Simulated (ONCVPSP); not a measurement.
**Pseudopotential generation for gadolinium: ONCV, PBEsol**

Task: generate the file, and judge it by its errors in other configurations, its logarithmic derivatives, its ghosts and its cutoff.

The numbers are computed with ONCVPSP 4.0.1 (PBEsol, scalar-relativistic, spin-unpolarised reference atom).

## 1. The design

The settings as typed:

```json
{
  "element": "gadolinium (Gd, Z = 64)",
  "type": "optimised norm-conserving Vanderbilt (ONCV)",
  "frozen core": "[Kr] 4d10",
  "valence charge": "18",
  "reference configuration": "4f6.5 5s2 5p6 5d1.5 6s2",
  "partial waves": "5s+6s: rc 2.50 bohr, ncon 4, nbas 8, qcut 5.8 1/bohr, 3 projectors, debl 1.2 Ha; 5p: rc 2.55 bohr, ncon 3, nbas 7, qcut 4.8 1/bohr, 2 projectors, debl 1.4 Ha; 5d: rc 3.00 bohr, ncon 4, nbas 8, qcut 5.3 1/bohr, 2 projectors, debl 2.7 Ha; 4f: rc 0.85 bohr, ncon 3, nbas 8, qcut 17.5 1/bohr, 2 projectors, debl 2.5 Ha",
  "local potential": "polynomial inside 0.70 bohr (lpopt 5, dvloc0 0 Ha)",
  "core correction": "Teter function, fcfact 2.25, rcfact 1.1"
}
```

The nodes and maxima of the atom's own shells, from an earlier all-electron run, set the scale for the radii.

All-electron outer shells of the reference configuration (PBEsol, scalar-relativistic, ld1.x):

| shell | level (eV) | outermost node (bohr) | outermost maximum (bohr) |
| --- | --- | --- | --- |
| 4d | -151.35 | 0.27 | 0.56 |
| 5s | -51.56 | 0.65 | 1.20 |
| 5p | -28.68 | 0.70 | 1.34 |
| 4f | -11.93 | – | 0.56 |
| 6s | -4.31 | 1.59 | 3.33 |
| 5d | -3.08 | 0.79 | 1.90 |
| 6p | -1.34 | 1.90 | 4.44 |

## 2. Generation

Gd.dat reads:

```
# ATOM AND REFERENCE CONFIGURATION
# atsym  z   nc   nv     iexc    psfile
  Gd 64.00    9    5  -116133      upf
#
#   n    l    f
    1    0    2.00
    2    0    2.00
    2    1    6.00
    3    0    2.00
    3    1    6.00
    3    2   10.00
    4    0    2.00
    4    1    6.00
    4    2   10.00
    4    3    6.50
    5    0    2.00
    5    1    6.00
    5    2    1.50
    6    0    2.00
#
# PSEUDOPOTENTIAL AND OPTIMIZATION
# lmax
    3
#
#   l,   rc,      ep,       ncon, nbas, qcut
    0    2.50    0.00    4    8    5.80
    1    2.55    0.00    3    7    4.80
    2    3.00    0.00    4    8    5.30
    3    0.85    0.00    3    8   17.50
#
# LOCAL POTENTIAL
# lloc, lpopt,  rc(5),   dvloc0
    4    5    0.70    0.00
#
# VANDERBILT-KLEINMAN-BYLANDER PROJECTORs
# l, nproj, debl
    0    3    1.20
    1    2    1.40
    2    2    2.70
    3    2    2.50
#
# MODEL CORE CHARGE
# icmod, fcfact, rcfact
    3    2.25    1.10
#
# LOG DERIVATIVE ANALYSIS
# epsh1, epsh2, depsh
   -3.00    5.00    0.02
#
# OUTPUT GRID
# rlmax, drl
    6.00    0.01
#
# TEST CONFIGURATIONS
# ncnf
    4
# nvcnf
#   n    l    f
    5
    4    3    7.00
    5    0    2.00
    5    1    6.00
    5    2    1.00
    6    0    2.00
#
    5
    4    3    7.00
    5    0    2.00
    5    1    6.00
    5    2    1.00
    6    0    1.00
#
    5
    4    3    7.00
    5    0    2.00
    5    1    6.00
    5    2    1.00
    6    0    0.00
#
    5
    4    3    7.00
    5    0    1.00
    5    1    6.00
    5    2    1.00
    6    0    2.00
#
```

On the command line:

```
$ oncvpsp.x < Gd.dat > Gd.out
```

The output, Gd.out (without the consistency checks and plot data):

```text
ONCVPSP  (Optimized Norm-Conservinng Vanderbilt PSeudopotential)
scalar-relativistic version 4.0.1

#   n    l    f        energy (Ha)
    1    0    2.00    -1.8406833E+03
    2    0    2.00    -3.0405243E+02
    2    1    6.00    -2.7061107E+02
    3    0    2.00    -6.7526056E+01
    3    1    6.00    -5.7168320E+01
    3    2   10.00    -4.3490522E+01
    4    0    2.00    -1.3708085E+01
    4    1    6.00    -1.0289961E+01
    4    2   10.00    -5.5621441E+00
    4    3    6.50    -4.3826789E-01
    5    0    2.00    -1.8949156E+00
    5    1    6.00    -1.0541359E+00
    5    2    1.50    -1.1324234E-01
    6    0    2.00    -1.5831720E-01

Reference configufation results
  iterations    33
  all-electron total energy (Ha)   -1.12671372D+04

Begin loop to  construct optimized pseudo wave functions
and semi-local pseudopoentials for all angular momenta

   Wellstate for l =  0  n =  7
     eigenvalue =   1.0417
     asymptotic potential =   1.5417
     half-point radius =  4.1956

Calculating optimized projector #   1

 for l=   0

    Fraction of norm inside rc  0.986513
    Optimizing pswf for qcut=   5.80 a_B^-1,  ecut=  16.80 Ha
    Residual kinetic energy error=  2.69D-08 Ha

    Energy error per electron        Cutoff
         Ha          eV             Ha
         0.01000     0.27211        3.69
         0.00100     0.02721        8.85
         0.00010     0.00272       11.28
         0.00001     0.00027       13.13

Calculating optimized projector #   2

 for l=   0

    Fraction of norm inside rc  0.129949
    Optimizing pswf for qcut=   5.80 a_B^-1,  ecut=  16.80 Ha
    Residual kinetic energy error=  1.29D-07 Ha

    Energy error per electron        Cutoff
         Ha          eV             Ha
         0.01000     0.27211        2.75
         0.00100     0.02721        8.70
         0.00010     0.00272       11.61
         0.00001     0.00027       13.67

Calculating optimized projector #   3

 for l=   0

    Fraction of norm inside rc  0.252156
    Optimizing pswf for qcut=   5.80 a_B^-1,  ecut=  16.80 Ha
    Residual kinetic energy error=  1.35D-06 Ha

    Energy error per electron        Cutoff
         Ha          eV             Ha
         0.01000     0.27211        7.85
         0.00100     0.02721       11.52
         0.00010     0.00272       13.78
         0.00001     0.00027       15.71

   Wellstate for l =  1  n =  7
     eigenvalue =   0.3459
     asymptotic potential =   0.8459
     half-point radius =  8.4332

Calculating optimized projector #   1

 for l=   1

    Fraction of norm inside rc  0.952170
    Optimizing pswf for qcut=   4.79 a_B^-1,  ecut=  11.49 Ha
    Residual kinetic energy error=  3.35D-07 Ha

    Energy error per electron        Cutoff
         Ha          eV             Ha
         0.01000     0.27211        5.66
         0.00100     0.02721        7.38
         0.00010     0.00272        8.80
         0.00001     0.00027       10.06

Calculating optimized projector #   2

 for l=   1

    Fraction of norm inside rc  0.080218
    Optimizing pswf for qcut=   4.79 a_B^-1,  ecut=  11.49 Ha
    Residual kinetic energy error=  6.24D-07 Ha

    Energy error per electron        Cutoff
         Ha          eV             Ha
         0.01000     0.27211        4.47
         0.00100     0.02721        6.28
         0.00010     0.00272        7.84
         0.00001     0.00027        9.02

   Wellstate for l =  2  n =  8
     eigenvalue =   2.5868
     asymptotic potential =   3.0868
     half-point radius =  5.0261

Calculating optimized projector #   1

 for l=   2

    Fraction of norm inside rc  0.684307
    Optimizing pswf for qcut=   5.30 a_B^-1,  ecut=  14.06 Ha
    Residual kinetic energy error=  4.62D-08 Ha

    Energy error per electron        Cutoff
         Ha          eV             Ha
         0.01000     0.27211        6.05
         0.00100     0.02721        8.21
         0.00010     0.00272       10.04
         0.00001     0.00027       11.37

Calculating optimized projector #   2

 for l=   2

    Fraction of norm inside rc  0.219752
    Optimizing pswf for qcut=   5.30 a_B^-1,  ecut=  14.06 Ha
    Residual kinetic energy error=  4.64D-07 Ha

    Energy error per electron        Cutoff
         Ha          eV             Ha
         0.01000     0.27211        8.44
         0.00100     0.02721       10.58
         0.00010     0.00272       11.99
         0.00001     0.00027       13.20

   Wellstate for l =  3  n =  5
     eigenvalue =   2.0617
     asymptotic potential =   2.5617
     half-point radius =  2.1537

Calculating optimized projector #   1

 for l=   3

    Fraction of norm inside rc  0.612514
    Optimizing pswf for qcut=  17.51 a_B^-1,  ecut= 153.28 Ha
    Residual kinetic energy error=  1.22D-04 Ha

    Energy error per electron        Cutoff
         Ha          eV             Ha
         0.01000     0.27211      122.44
         0.00100     0.02721      139.21
         0.00010     0.00272      159.71
         0.00001     0.00027      543.53

Calculating optimized projector #   2

 for l=   3

    Fraction of norm inside rc  0.104141
    Optimizing pswf for qcut=  17.51 a_B^-1,  ecut= 153.28 Ha
    Residual kinetic energy error=  7.83D-05 Ha

    Energy error per electron        Cutoff
         Ha          eV             Ha
         0.01000     0.27211      116.99
         0.00100     0.02721      137.02
         0.00010     0.00272      151.64
         0.00001     0.00027      258.63

Construct Vanderbilt / Kleinmman-Bylander projectors

B matrix Hermiticity error, ll=   0
   1   2    1.5041E-04
   1   3   -3.6215E-04
   2   3    5.8171E-05

  Orthonormal projector coefficients  2.8220E+01  2.6934E+00  5.4753E-01

B matrix Hermiticity error, ll=   1
   1   2   -9.2649E-05

  Orthonormal projector coefficients  1.5313E+01  6.3817E-01

B matrix Hermiticity error, ll=   2
   1   2    1.1361E-04

  Orthonormal projector coefficients  1.1898E+01  1.0493E+00

B matrix Hermiticity error, ll=   3
   1   2    7.7114E-04

  Orthonormal projector coefficients -1.8719E+01 -6.1909E+00

Model core correction analysis
  based on d2Exc/dn_idn_j

d2excae - all-electron derivatives

   -2.097108D-02   -1.241417D-02   -9.256796D-03   -3.210462D-03
   -1.080573D-03
   -1.241393D-02   -2.580240D-02   -2.266906D-02   -9.043323D-03
   -1.606230D-03
   -9.256619D-03   -2.266908D-02   -2.279348D-02   -1.256712D-02
   -2.740773D-03
   -3.210371D-03   -9.043283D-03   -1.256696D-02   -1.770368D-02
   -1.445502D-02
   -1.080521D-03   -1.606156D-03   -2.740489D-03   -1.445062D-02
   -2.448840D-02

d2excps - pseudofunction derivatives with no core correction

   -5.252668D-02   -2.527816D-02   -1.492612D-02   -3.695845D-03
   -2.092206D-03
   -2.527880D-02   -2.611857D-02   -2.261598D-02   -8.946477D-03
   -1.765586D-03
   -1.492628D-02   -2.261590D-02   -2.338307D-02   -1.283534D-02
   -2.807507D-03
   -3.695791D-03   -8.946398D-03   -1.283516D-02   -1.798946D-02
   -1.446587D-02
   -2.092237D-03   -1.765425D-03   -2.807223D-03   -1.446148D-02
   -2.449855D-02

rms 2nd derivative error    7.468080E-03

rmatch, rhocmatch    0.9151   11.8335

Teter function model core charge with specified parameters

d2excps - pseudofunction derivatives with core correction

   -4.505145D-02   -2.243698D-02   -1.392472D-02   -3.606793D-03
   -1.843790D-03
   -2.243720D-02   -2.485566D-02   -2.209562D-02   -8.906477D-03
   -1.654064D-03
   -1.392471D-02   -2.209554D-02   -2.314223D-02   -1.282666D-02
   -2.759360D-03
   -3.606721D-03   -8.906398D-03   -1.282648D-02   -1.799707D-02
   -1.446042D-02
   -1.843782D-03   -1.653984D-03   -2.759075D-03   -1.445604D-02
   -2.448912D-02

rms 2nd derivative error    5.754255E-03

Pseudoatom total energy -111.650927

Diagnostic tests using Vanderbilt-Kleinman-Bylander pseudopotentials
  1 or more projectors used as specified by nproj input data

   l    rcore       rmatch      e in        delta e   norm test  slope test

   0   2.5148330   2.5911888  -1.8949156   0.0000008   1.0001507   1.0001367
   0   2.5148330   2.5911888  -0.1583172   0.0000005   1.0000191   1.0000154
   0   2.5148330   2.5911888   1.0416828   0.0000058   1.0001543   1.0001543

   1   2.5603722   2.6381106  -1.0541359  -0.0000008   1.0001023   1.0001000
   1   2.5603722   2.6381106   0.3458641   0.0000279   1.0001125   1.0001125

   2   3.0091829   3.1005482  -0.1132423  -0.0000002   1.0000178   1.0000198
   2   3.0091829   3.1005482   2.5867577   0.0000004   1.0001248   1.0001248

   3   0.8516765   0.8775352  -0.4382679  -0.0000834   1.0002926   0.9999578
   3   0.8516765   0.8775352   2.0617321  -0.0001179   1.0007124   1.0007124

 Testing for bound ghosts
   n   l    E NL Schr. Eq   E Basis Diag.   E Cutoff

       0                      -18.379313     55.67  WARNING - GHOST(-)
   1   0       -1.894915       -1.894891     55.67
   2   0       -0.158317       -0.149098     55.67

       1                       -7.867627     34.26  WARNING - GHOST(-)
   2   1       -1.054137       -1.054023     34.26

   3   2       -0.113243       -0.112673     38.04

   4   3       -0.438351       -0.417686    535.23

 Testing for highly-localized positive-energy ghosts
       l    <radius>/rc     E Basis Diag.   E Cutoff

       0        0.887459        7.919634     55.67  WARNING - GHOST(+)

       2        0.174564        4.613616     38.04  WARNING - GHOST(+)

Test configuration 0

   n   l     f        eae           eps        diff
   1   0  2.0000-1840.68334634
   2   0  2.0000 -304.05242744
   2   1  6.0000 -270.61107332
   3   0  2.0000  -67.52605622
   3   1  6.0000  -57.16831977
   3   2 10.0000  -43.49052201
   4   0  2.0000  -13.70808489
   4   1  6.0000  -10.28996109
   4   2 10.0000   -5.56214411
   4   3  6.5000   -0.43826789   -0.43835126   -8.34D-05
   5   0  2.0000   -1.89491562   -1.89491482    8.02D-07
   5   1  6.0000   -1.05413590   -1.05413669   -7.82D-07
   5   2  1.5000   -0.11324234   -0.11324254   -1.95D-07
   6   0  2.0000   -0.15831720   -0.15831669    5.05D-07

    Total energies and differences
      AE_ref= -1.12671372D+04  AE_tst= -1.12671372D+04  dif=  0.00D+00
      PS_ref= -1.11650927D+02  PS_tst= -1.11650927D+02  dif=  7.11D-14
      PSP excitation error= -7.11D-14

Test configuration 1

   n   l     f        eae           eps        diff
   1   0  2.0000-1840.55421972
   2   0  2.0000 -303.91189634
   2   1  6.0000 -270.47236831
   3   0  2.0000  -67.36687445
   3   1  6.0000  -57.00953919
   3   2 10.0000  -43.33354473
   4   0  2.0000  -13.56030274
   4   1  6.0000  -10.14583502
   4   2 10.0000   -5.42402273
   4   3  7.0000   -0.32090848   -0.31957419    1.33D-03
   5   0  2.0000   -1.82886041   -1.81979491    9.07D-03
   5   1  6.0000   -1.00234872   -1.00140032    9.48D-04
   5   2  1.0000   -0.09388833   -0.09554744   -1.66D-03
   6   0  2.0000   -0.15246385   -0.15190785    5.56D-04

    Total energies and differences
      AE_ref= -1.12671372D+04  AE_tst= -1.12672757D+04  dif= -1.39D-01
      PS_ref= -1.11650927D+02  PS_tst= -1.11787832D+02  dif= -1.37D-01
      PSP excitation error= -1.65D-03

Test configuration 2

   n   l     f        eae           eps        diff
   1   0  2.0000-1840.78921676
   2   0  2.0000 -304.14575020
   2   1  6.0000 -270.70629258
   3   0  2.0000  -67.60039839
   3   1  6.0000  -57.24307135
   3   2 10.0000  -43.56706461
   4   0  2.0000  -13.79391505
   4   1  6.0000  -10.37946478
   4   2 10.0000   -5.65763261
   4   3  7.0000   -0.55436246   -0.55409856    2.64D-04
   5   0  2.0000   -2.06258721   -2.05373064    8.86D-03
   5   1  6.0000   -1.23573325   -1.23466101    1.07D-03
   5   2  1.0000   -0.30995703   -0.31170828   -1.75D-03
   6   0  1.0000   -0.34166530   -0.34091398    7.51D-04

    Total energies and differences
      AE_ref= -1.12671372D+04  AE_tst= -1.12670305D+04  dif=  1.07D-01
      PS_ref= -1.11650927D+02  PS_tst= -1.11543140D+02  dif=  1.08D-01
      PSP excitation error= -1.07D-03

Test configuration 3

   n   l     f        eae           eps        diff
   1   0  2.0000-1841.06429095
   2   0  2.0000 -304.41909003
   2   1  6.0000 -270.97975132
   3   0  2.0000  -67.87287463
   3   1  6.0000  -57.51556492
   3   2 10.0000  -43.83959172
   4   0  2.0000  -14.06657003
   4   1  6.0000  -10.65217943
   4   2 10.0000   -5.93037262
   4   3  7.0000   -0.82668839   -0.82792911   -1.24D-03
   5   0  2.0000   -2.33525183   -2.32657539    8.68D-03
   5   1  6.0000   -1.50664037   -1.50535549    1.28D-03
   5   2  1.0000   -0.55634277   -0.55811254   -1.77D-03

    Total energies and differences
      AE_ref= -1.12671372D+04  AE_tst= -1.12665878D+04  dif=  5.49D-01
      PS_ref= -1.11650927D+02  PS_tst= -1.11101188D+02  dif=  5.50D-01
      PSP excitation error= -3.28D-04

Test configuration 4

   n   l     f        eae           eps        diff
   1   0  2.0000-1841.04155000
   2   0  2.0000 -304.38534029
   2   1  6.0000 -270.94700031
   3   0  2.0000  -67.82925093
   3   1  6.0000  -57.47212905
   3   2 10.0000  -43.79694285
   4   0  2.0000  -14.02516543
   4   1  6.0000  -10.61144143
   4   2 10.0000   -5.88963369
   4   3  7.0000   -0.77478707   -0.79122943   -1.64D-02
   5   0  1.0000   -2.25556038   -2.25628216   -7.22D-04
   5   1  6.0000   -1.40637630   -1.40944098   -3.06D-03
   5   2  1.0000   -0.41519047   -0.41611040   -9.20D-04
   6   0  2.0000   -0.39526026   -0.39495797    3.02D-04

    Total energies and differences
      AE_ref= -1.12671372D+04  AE_tst= -1.12652412D+04  dif=  1.90D+00
      PS_ref= -1.11650927D+02  PS_tst= -1.09756588D+02  dif=  1.89D+00
      PSP excitation error=  1.68D-03
```

Run time: 9.3 s. Hardware: 1 thread of AMD EPYC 7R13, shared host.

All-electron and pseudo partial waves u(r) = r·R(r), from the program's wave files:

```csv
r (bohr),4f AE,4f PS,5p AE,5p PS
0.150,0.2172,0.0506,0.2875,0.0299
0.300,0.7437,0.4870,-0.1008,0.1151
0.450,1.0472,1.0877,-0.4827,0.2432
0.600,1.0970,1.2046,-0.2758,0.3953
0.750,1.0164,1.0307,0.1465,0.5503
0.900,0.8910,0.8907,0.5238,0.6884
1.050,0.7607,0.7605,0.7749,0.7943
1.200,0.6411,0.6409,0.9027,0.8591
1.350,0.5366,0.5364,0.9361,0.8804
1.500,0.4475,0.4473,0.9066,0.8621
1.650,0.3726,0.3725,0.8399,0.8122
1.800,0.3102,0.3101,0.7547,0.7408
1.950,0.2585,0.2584,0.6634,0.6580
2.100,0.2157,0.2156,0.5737,0.5723
2.250,0.1803,0.1802,0.4902,0.4900
2.400,0.1510,0.1509,0.4150,0.4150
2.550,0.1267,0.1267,0.3488,0.3488
2.700,0.1066,0.1066,0.2916,0.2916
2.850,0.0900,0.0899,0.2427,0.2427
3.000,0.0761,0.0760,0.2013,0.2013
3.150,0.0644,0.0644,0.1665,0.1665
3.300,0.0547,0.0547,0.1373,0.1373
3.450,0.0465,0.0465,0.1131,0.1130
3.600,0.0396,0.0396,0.0929,0.0929
3.750,0.0338,0.0338,0.0762,0.0762
3.900,0.0288,0.0288,0.0624,0.0624
```

Densities times 4π (e/bohr³); a dash where the program caps the true core:

| r (bohr) | pseudo valence | true core | model core |
| --- | --- | --- | --- |
| 0.150 | 3.763 | – | 24.82 |
| 0.450 | 42.39 | 185.6 | 13.97 |
| 0.750 | 17.82 | 40.07 | 4.118 |
| 1.050 | 8.564 | 4.154 | 0.5095 |
| 1.350 | 4.649 | 0.3929 | 0.01092 |
| 1.650 | 2.375 | 0.03814 | 0.000544 |
| 1.950 | 1.13 | 0.003845 | 1.803e-05 |
| 2.250 | 0.5446 | 0.0004019 | 2.322e-05 |
| 2.550 | 0.2923 | 4.316e-05 | 2.642e-07 |
| 2.850 | 0.1796 | 4.751e-06 | 1.326e-06 |
| 3.150 | 0.1217 | 5.356e-07 | 0 |
| 3.450 | 0.08684 | 1e-07 | 0 |
| 3.750 | 0.06314 | 0 | 0 |

## 3. The configuration tests of the same run

The tests as a table, with energies relative to 4f6.5 5s2 5p6 5d1.5 6s2.

```tsv
valence configuration	charge	ΔE all-electron (eV)	error AE − PS (meV)
4f7 5s2 5p6 5d1 6s2	0	-3.770	-45
4f7 5s2 5p6 5d1 6s1	+1	2.904	-29
4f7 5s2 5p6 5d1 6s0	+2	14.950	-8.9
4f7 5s1 5p6 5d1 6s2	+1	51.593	+46
```

## 4. Scattering by logarithmic derivatives

Taken from the files of the generation run. The phase is arctan(r·R′/R) of the radial function R, unwrapped, with energies in Ha. A pole is an energy at which the radial function vanishes at the test radius. The pseudo phase is shifted by a multiple of π to meet the all-electron one at the reference energy. Levels narrower than the energy grid can be missing from the poles. The last column is the largest difference on the grid between −0.5 and +0.5 Ha.

```tsv
channel	radius (bohr)	reference (Ha)	poles AE	poles PS	window around the reference with phases within 0.05 rad (Ha)	largest difference near zero (rad)
s	2.55	-0.16	-1.82, 2.11	-1.82, 2.11	below 4.3	0.000
p	2.59	-1.05	-0.90, 2.77	-0.90, 2.70	below 3.7	0.000
d	3.05	-0.11	0.17, 2.65	0.17, 2.65, 4.60	below 4.5	0.000
f	0.86	-0.44	3.11	3.11	the whole range	0.000
```

Phases (rad) along the scan:

```csv
E (Ha),d AE,d PS,f AE,f PS
-2.98,1.413,1.413,0.227,0.227
-2.54,1.396,1.396,-0.018,-0.018
-2.10,1.374,1.374,-0.289,-0.289
-1.66,1.341,1.341,-0.551,-0.551
-1.22,1.285,1.285,-0.776,-0.776
-0.78,1.154,1.154,-0.955,-0.955
-0.34,0.315,0.315,-1.094,-1.094
0.10,-1.504,-1.504,-1.202,-1.202
0.54,-1.827,-1.826,-1.288,-1.288
0.98,-2.703,-2.701,-1.357,-1.357
1.42,-4.306,-4.306,-1.414,-1.414
1.86,-4.564,-4.564,-1.463,-1.463
2.30,-4.661,-4.661,-1.505,-1.505
2.74,-4.725,-4.725,-1.542,-1.542
3.18,-4.787,-4.787,-1.576,-1.576
3.62,-4.884,-4.883,-1.607,-1.607
4.06,-5.210,-5.202,-1.637,-1.637
4.50,-7.232,-7.257,-1.666,-1.666
4.94,-7.653,-10.782,-1.694,-1.694
```

## 5. Convergence and ghost test

From the same output: the cutoffs (Ha) at which the residual kinetic energy of the hardest occupied pseudo-wave falls to 1 and 0.1 mHa per electron are 139 Ha and 160 Ha.

The program's own ghost test: GHOST(-) flagged for s at -500.1 eV, p at -214.1 eV; GHOST(+) flagged for s at 215.5 eV, d at 125.5 eV.

Cutoff (Ha) at which the first wave of each channel reaches a given error (Ha per electron):

```csv
error,s,p,d,f
1.0e-02,3.7,5.7,6.0,122.4
3.2e-03,7.2,6.5,7.1,131.1
1.0e-03,8.8,7.4,8.2,139.2
3.2e-04,10.2,8.2,9.1,146.0
1.0e-04,11.3,8.8,10.0,159.7
3.2e-05,12.4,9.4,10.7,392.4
1.0e-05,13.1,10.1,11.4,543.5
```

## 6. What came out

```
                                                quantity                             value
  cutoffs for 1 and 0.1 mHa per electron, occupied waves                 139 Ha and 160 Ha
                                            bound ghosts  s at -500.13 eV, p at -214.09 eV
                                          GHOST(+) flags          s at 216 eV, d at 126 eV
                            largest test error (AE − PS)  +46 meV, for 4f7 5s1 5p6 5d1 6s2
largest phase difference near zero energy, channels read                         0.000 rad
 rms error of d²Exc/dn², without and with the model core                 7.47 and 5.75 mHa
```

In words: A bound ghost (s, p) makes it unfit for use: electrons can fall into a state that the atom doesn't have. By total energies transferability is fair: the largest error is 46 meV on 51.6 eV, for 4f7 5s1 5p6 5d1 6s2. That test lies far up in energy; among those under 40 eV, nearer to bonding, the largest error is 45 meV. By its cutoff, 139 Ha for the looser tolerance, it is very hard. At the looser tolerance the 4f wave is the slowest; 5s needs 9 Ha. Near zero energy the phases of the channels with partial waves agree within 0.001 rad. The program also flags highly localised states, GHOST(+) (s, d). All of this concerns the isolated atom, not yet a solid.
